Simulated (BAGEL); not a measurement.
# HF/STO-3G (density fitting with qzvpp-jkfit) run of SiH3BrO2 (SMILES O[SiH](O)Br)

Aim: the energy change on altering one bond length of SiH3BrO2 at HF/STO-3G (density fitting with qzvpp-jkfit), from 2 runs. 

The calculation is run with BAGEL 1.2.2.

5 further runs of the same task are left out: 4 that didn't finish, 1 set aside as unsound or not needed. Runs told in other sessions of the task aren't counted.

## 1. The system as given

SiH3BrO2 has 7 atoms, charge 0, and is taken as a singlet. As SMILES, `O[SiH](O)Br`. Geometry: relaxed at PBE0-D4/def2-TZVP. This is one conformer, not always the lowest.

Bond lengths: O1–Si2 1.621 Å, Si2–O3 1.631 Å, Si2–Br4 2.230 Å, O1–H5 0.959 Å, Si2–H6 1.469 Å, O3–H7 0.958 Å. Angles: O1–Si2–O3 109.9°, O1–Si2–Br4 111.9°, O3–Si2–Br4 107.4°, O1–Si2–H6 106.2°, O3–Si2–H6 113.6°, Br4–Si2–H6 107.9°, Si2–O1–H5 118.6°, Si2–O3–H7 117.9°.

## 2. A single-point energy at HF/STO-3G (density fitting with qzvpp-jkfit)

Contents of job.json:

```json
{ "bagel" : [

{
  "title" : "molecule",
  "basis" : "sto-3g",
  "df_basis" : "qzvpp-jkfit",
  "angstrom" : true,
  "geometry" : [
    { "atom" : "O", "xyz" : [       0.103900,       1.557700,      -0.261800 ] },
    { "atom" : "Si", "xyz" : [       0.123700,       0.058100,       0.354300 ] },
    { "atom" : "O", "xyz" : [       0.760300,      -0.978400,      -0.731700 ] },
    { "atom" : "Br", "xyz" : [      -1.927700,      -0.665500,       0.845400 ] },
    { "atom" : "H", "xyz" : [      -0.311100,       1.697600,      -1.115000 ] },
    { "atom" : "H", "xyz" : [       0.886100,       0.139000,       1.607900 ] },
    { "atom" : "H", "xyz" : [       0.426000,      -1.876500,      -0.744900 ] }
  ]
},

{ "title" : "hf" },

{ "title" : "print", "file" : "orbitals.molden", "orbitals" : true }

]}
```

The run is started by

```bash
$ BAGEL_NUM_THREADS=1 BAGEL job.json > job.out
```

Standard output:

```text
* using 1 threads per process

  ===============================================================
  ===============================================================

  *** Geometry ***

  { "atom" : "O", "xyz" : [      0.196343,      2.943626,     -0.494730 ] },
  { "atom" : "Si", "xyz" : [      0.233759,      0.109793,      0.669530 ] },
  { "atom" : "O", "xyz" : [      1.436759,     -1.848908,     -1.382713 ] },
  { "atom" : "Br", "xyz" : [     -3.642825,     -1.257613,      1.597574 ] },
  { "atom" : "H", "xyz" : [     -0.587894,      3.207999,     -2.107045 ] },
  { "atom" : "H", "xyz" : [      1.674486,      0.262672,      3.038491 ] },
  { "atom" : "H", "xyz" : [      0.805023,     -3.546071,     -1.407657 ] },

  Number of auxiliary basis functions:      602

  Since a DF basis is specified, we compute 2- and 3-index integrals:
    o Being stored without compression. Storage requirement is 0.008 GB

  Number of basis functions:       40
  Number of electrons      :       68

    * METHOD: MOLECULE                             0.32

  *** RHF ***

  === Nuclear Repulsion ===
   339.8016654385

      * DIIS with orbital gradients will be used.

  === RHF iteration (sto-3g) ===
      0      -2979.67234405          0.01311032           0.06
      1      -2979.76935884          0.00293999           0.06
      2      -2979.77445164          0.00059385           0.06
      3      -2979.77478815          0.00006336           0.05
      4      -2979.77479339          0.00001574           0.05
      5      -2979.77479373          0.00000448           0.06
      6      -2979.77479376          0.00000126           0.06
      7      -2979.77479376          0.00000032           0.06
      8      -2979.77479376          0.00000007           0.05
      9      -2979.77479376          0.00000002           0.05
     10      -2979.77479376          0.00000000           0.05
    * SCF iteration converged.

    * Permanent dipole moment:
           (   -0.349178,     0.218774,     0.331974) a.u.

    * METHOD: HF                                   0.77

    * METHOD: PRINT                                0.01

  ===============================================================
```

Run time: 1.2 s. Hardware: 1 thread of Arm Neoverse V1, shared host.

## 3. The distorted shape, same level

Contents of hf.json:

```json
{ "bagel" : [

{
  "title" : "molecule",
  "basis" : "sto-3g",
  "df_basis" : "qzvpp-jkfit",
  "angstrom" : "true",
  "geometry" : [
    { "atom" : "O", "xyz" : [       0.154062,       1.692462,      -0.259819 ] },
    { "atom" : "Si", "xyz" : [       0.173862,       0.192862,       0.356281 ] },
    { "atom" : "O", "xyz" : [       0.810462,      -0.843638,      -0.729719 ] },
    { "atom" : "Br", "xyz" : [      -1.877538,      -0.530738,       0.847381 ] },
    { "atom" : "H", "xyz" : [      -0.260938,       1.832362,      -1.113019 ] },
    { "atom" : "H", "xyz" : [       0.936262,       0.273762,       1.609881 ] },
    { "atom" : "H", "xyz" : [       0.426000,      -1.876500,      -0.744900 ] }
  ]
},

{
  "title" : "hf"
},

{
  "title" : "print",
  "file" : "orbitals.molden",
  "orbitals" : "true"
}

]}
```

The run is started by

```bash
$ BAGEL_NUM_THREADS=1 BAGEL hf.json > hf.out
```

Standard output:

```text
* using 1 threads per process

  ===============================================================
  ===============================================================

  *** Geometry ***

  { "atom" : "O", "xyz" : [      0.291135,      3.198290,     -0.490987 ] },
  { "atom" : "Si", "xyz" : [      0.328552,      0.364456,      0.673274 ] },
  { "atom" : "O", "xyz" : [      1.531551,     -1.594245,     -1.378969 ] },
  { "atom" : "Br", "xyz" : [     -3.548033,     -1.002949,      1.601318 ] },
  { "atom" : "H", "xyz" : [     -0.493101,      3.462662,     -2.103301 ] },
  { "atom" : "H", "xyz" : [      1.769279,      0.517335,      3.042234 ] },
  { "atom" : "H", "xyz" : [      0.805023,     -3.546071,     -1.407657 ] },

  Number of auxiliary basis functions:      602

  Since a DF basis is specified, we compute 2- and 3-index integrals:
    o Being stored without compression. Storage requirement is 0.008 GB

  Number of basis functions:       40
  Number of electrons      :       68

    * METHOD: MOLECULE                             0.33

  *** RHF ***

  === Nuclear Repulsion ===
   338.9787186438

      * DIIS with orbital gradients will be used.

  === RHF iteration (sto-3g) ===
      0      -2979.65084905          0.01372754           0.06
      1      -2979.75323341          0.00332118           0.05
      2      -2979.75952549          0.00066541           0.05
      3      -2979.75992480          0.00008281           0.06
      4      -2979.75993226          0.00002194           0.05
      5      -2979.75993282          0.00000646           0.05
      6      -2979.75993288          0.00000170           0.05
      7      -2979.75993288          0.00000041           0.05
      8      -2979.75993288          0.00000008           0.05
      9      -2979.75993288          0.00000002           0.05
     10      -2979.75993288          0.00000001           0.05
    * SCF iteration converged.

    * Permanent dipole moment:
           (   -0.361979,     0.196781,     0.340219) a.u.

    * METHOD: HF                                   0.76

    * METHOD: PRINT                                0.00

  ===============================================================
```

Run time: 1.2 s. Hardware: 1 thread of Arm Neoverse V1, shared host.

## 4. Summary of results

At HF/STO-3G (density fitting with qzvpp-jkfit):

```
                                                         quantity           value
                                        first shape: total energy  -2979.77479 Eh
                                       first shape: dipole moment          1.34 D
                                         first shape: HOMO energy        -8.48 eV
                                         first shape: LUMO energy         9.41 eV
                                       first shape: HOMO–LUMO gap        17.88 eV
                                    distorted shape: total energy  -2979.75993 Eh
                                   distorted shape: dipole moment          1.36 D
                                     distorted shape: HOMO energy        -8.45 eV
                                     distorted shape: LUMO energy         9.42 eV
                                   distorted shape: HOMO–LUMO gap        17.87 eV
energy change with the O3–H7 bond stretched from 0.958 to 1.102 Å        0.404 eV
```

With the O3–H7 bond stretched from 0.958 to 1.102 Å the energy rises by 0.40 eV (39.0 kJ/mol). The first shape isn't relaxed at this level, so the change isn't measured from a minimum. The minimal basis adds a large error of its own.
